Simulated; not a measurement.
# CH6Si (methylsilane) at wB97X/def2-TZVP

What is the electronic atomisation energy of CH6Si (methylsilane) at wB97X/def2-TZVP? 

The calculation is run with an electronic-structure code.

45 further runs of the same task are left out: 45 set aside as unsound or not needed.

### Step 1. The system as given

CH6Si has 8 atoms, charge 0, and is taken as a singlet. As SMILES, `C[SiH3]`. The shape is that of a PBE0-D4/def2-TZVP optimisation.

Bond lengths: C1–Si2 1.871 Å, C1–H3 1.092 Å, C1–H4 1.092 Å, C1–H5 1.092 Å, Si2–H6 1.488 Å, Si2–H7 1.488 Å, Si2–H8 1.488 Å. Some angles: C1–Si2–H6 110.7°, C1–Si2–H7 110.7°, C1–Si2–H8 110.7°, Si2–C1–H3 110.8°, Si2–C1–H4 110.8°, Si2–C1–H5 110.8°, H6–Si2–H7 108.2°, H6–Si2–H8 108.2°, H7–Si2–H8 108.2°, H3–C1–H4 108.1°.

### Step 2. The energy at wB97X/def2-TZVP

File job.yaml:

```yaml
basis:
  gaussian: {orbitals: def2-TZVP}
crystal:
  periodic: [false, false, false]
  atoms:
    - {symbol: C, position_ang: [-0.181500, 0.239740, -0.940300]}
    - {symbol: Si, position_ang: [0.162420, -0.214550, 0.841500]}
    - {symbol: H, position_ang: [-1.240470, 0.112510, -1.175580]}
    - {symbol: H, position_ang: [0.395470, -0.391420, -1.619800]}
    - {symbol: H, position_ang: [0.086600, 1.280720, -1.133860]}
    - {symbol: H, position_ang: [-0.624960, 0.646220, 1.765390]}
    - {symbol: H, position_ang: [1.605560, -0.040010, 1.159870]}
    - {symbol: H, position_ang: [-0.203110, -1.633210, 1.102780]}
accuracy: high
output: {orbitals: {seedname: orbitals}}
hamiltonian: {xc: {name: wB97X}}
```

Started as:

```sh
$ dft run job.yaml --threads 1 --pin off --max-ram 3480MiB --events-out events.jsonl --progress --plain --runs-dir runs
```

Output:

```text
Warning: RAYON_NUM_THREADS=1 ignored (pool sized by the plan → 1); use --threads N
Functional definition: wB97X
  name "wB97X"
  parameter omega = 0.3/bohr
  parameter cx = 0.157706
  parameter cx1 = 0.726479
  parameter cx2 = 1.04760
  parameter cx3 = -5.70635
  parameter cx4 = 13.2794
  parameter css1 = -4.33879
  parameter css2 = 18.2308
  parameter css3 = -31.7430
  parameter css4 = 17.2901
  parameter cos1 = 2.37031
  parameter cos2 = -11.3995
  parameter cos3 = 6.58405
  parameter cos4 = -3.78132
  exchange = spin_sum(e_x_unif_sr(omega)*poly(b97_u_x, 1 - cx, cx1, cx2, cx3, cx4)) + cx*exact_x_sr(omega)
      + exact_x_lr(omega)
  correlation = spin_sum(e_c_pw_same_spin*poly(b97_u_same, 1, css1, css2, css3, css4))
      + integral(e_c_pw_opposite_spin*poly(b97_u_opposite, 1, cos1, cos2, cos3, cos4))
1981 factors; integrals over basis functions are off by at most 3.8e-9 eV
340 factors; integrals over basis functions are off by at most 2.1e-9 eV
mean field evaluation 1: about -9010.5163 eV, gradient 3.2e1 eV
mean field evaluation 2: about -9011.6004 eV, gradient 2.3e1 eV
mean field evaluation 4: about -9012.8115 eV, gradient 2.2e-1 eV
mean field evaluation 8: about -9012.8085 eV, gradient 2.3e-3 eV
mean field evaluation 16: about -9012.8085 eV, gradient 6.8e-7 eV
mean field -9012.80850885 eV, -331.2146035992 hartree, gradient 3.7e-8 eV, S^2 0.000000; 0 other end points of the search recorded, 0 dependent functions left out
reference -9012.80850552 eV, -331.2146034767 hartree; 13, 13 occupied and 91, 91 virtual orbitals, 1981 factors
Total energy: -9012.80850552 eV, -331.2146034767 hartree
```

It took 20 s on 1 thread of Arm Neoverse V2, shared host; peak memory 0.45 GiB.

### Step 3. The C atom at the same level

File in.yaml:

```yaml
crystal:
  periodic: [false, false, false]
  atoms:
    - {symbol: C, position_ang: [0.000000, 0.000000, 0.000000]}
basis:
  gaussian:
    orbitals: def2-TZVP
accuracy: high
hamiltonian:
  xc: {name: wB97X}
magnetization:
  spin_polarized: true
  initial_magnetization: 2
```

Started as:

```sh
$ dft run in.yaml --threads 1 --pin off --max-ram 3480MiB --events-out events.jsonl --progress --plain --runs-dir runs
```

Output (excerpt; [...] marks lines left out):

```text
Warning: RAYON_NUM_THREADS=1 ignored (pool sized by the plan → 1); use --threads N
Functional definition: wB97X
  name "wB97X"
[...]
      + exact_x_lr(omega)
[...]
      + integral(e_c_pw_opposite_spin*poly(b97_u_opposite, 1, cos1, cos2, cos3, cos4))
312 factors; integrals over basis functions are off by at most 3.1e-9 eV
115 factors; integrals over basis functions are off by at most 1.5e-9 eV
[...]
mean field -1029.84161132 eV, -37.8459811642 hartree, gradient 1.9e-8 eV, S^2 2.005821; 0 other end points of the search recorded, 0 dependent functions left out
reference -1029.84161072 eV, -37.8459811424 hartree; 4, 2 occupied and 27, 29 virtual orbitals, 312 factors
Total energy: -1029.84161072 eV, -37.8459811424 hartree
```

Run time: 1.6 s. Hardware: 1 thread of Arm Neoverse V2, shared host; peak memory 0.13 GiB.

### Step 4. The H atom

File input.yaml:

```yaml
basis:
  gaussian:
    orbitals: def2-TZVP
crystal:
  periodic: [false, false, false]
  atoms:
    - {symbol: H, position_ang: [0.000000, 0.000000, 0.000000]}
magnetization:
  spin_polarized: true
  initial_magnetization: 1
hamiltonian:
  xc: {name: wB97X}
accuracy: high
```

Run the same way, it converges to -0.50139 Eh (log not shown).

### Step 5. The Si atom at the same level

File job.yaml:

```yaml
crystal:
  periodic: [false, false, false]
  atoms:
    - {symbol: Si, position_ang: [0.000000, 0.000000, 0.000000]}
basis:
  gaussian:
    orbitals: def2-TZVP
magnetization:
  spin_polarized: true
  initial_magnetization: 2
hamiltonian:
  xc: {name: wB97X}
accuracy: high
```

Started as:

```sh
$ dft run job.yaml --threads 1 --pin off --max-ram 3480MiB --events-out events.jsonl --progress --plain --runs-dir runs
```

Output (excerpt; [...] marks lines left out):

```text
Warning: RAYON_NUM_THREADS=1 ignored (pool sized by the plan → 1); use --threads N
Functional definition: wB97X
  name "wB97X"
[...]
      + exact_x_lr(omega)
[...]
      + integral(e_c_pw_opposite_spin*poly(b97_u_opposite, 1, cos1, cos2, cos3, cos4))
365 factors; integrals over basis functions are off by at most 3.6e-9 eV
136 factors; integrals over basis functions are off by at most 1.3e-9 eV
[...]
mean field -7873.86293995 eV, -289.3591259472 hartree, gradient 8.5e-9 eV, S^2 2.004854; 0 other end points of the search recorded, 0 dependent functions left out
reference -7873.86294005 eV, -289.3591259508 hartree; 8, 6 occupied and 29, 31 virtual orbitals, 365 factors
Total energy: -7873.86294005 eV, -289.3591259508 hartree
```

Wall time 4.2 s (1 thread of Arm Neoverse V2, shared host); peak memory 0.19 GiB.

### Step 6. Results

At wB97X/def2-TZVP:

| quantity | value |
| --- | --- |
| molecule: total energy | -331.21460 Eh |
| molecule: HOMO energy | -11.67 eV |
| molecule: LUMO energy | 2.64 eV |
| molecule: HOMO–LUMO gap | 14.32 eV |
| C atom: total energy | -37.84598 Eh |
| C atom: ⟨S²⟩ | 2.006 |
| H atom: total energy | -0.50139 Eh |
| H atom: ⟨S²⟩ | 0.750 |
| Si atom: total energy | -289.35913 Eh |
| Si atom: ⟨S²⟩ | 2.005 |
| electronic atomisation energy | 27.242 eV |

What this shows: Taking the molecule apart into free atoms costs 27.24 eV (628 kcal/mol), before zero-point energy and without spin-orbit coupling.
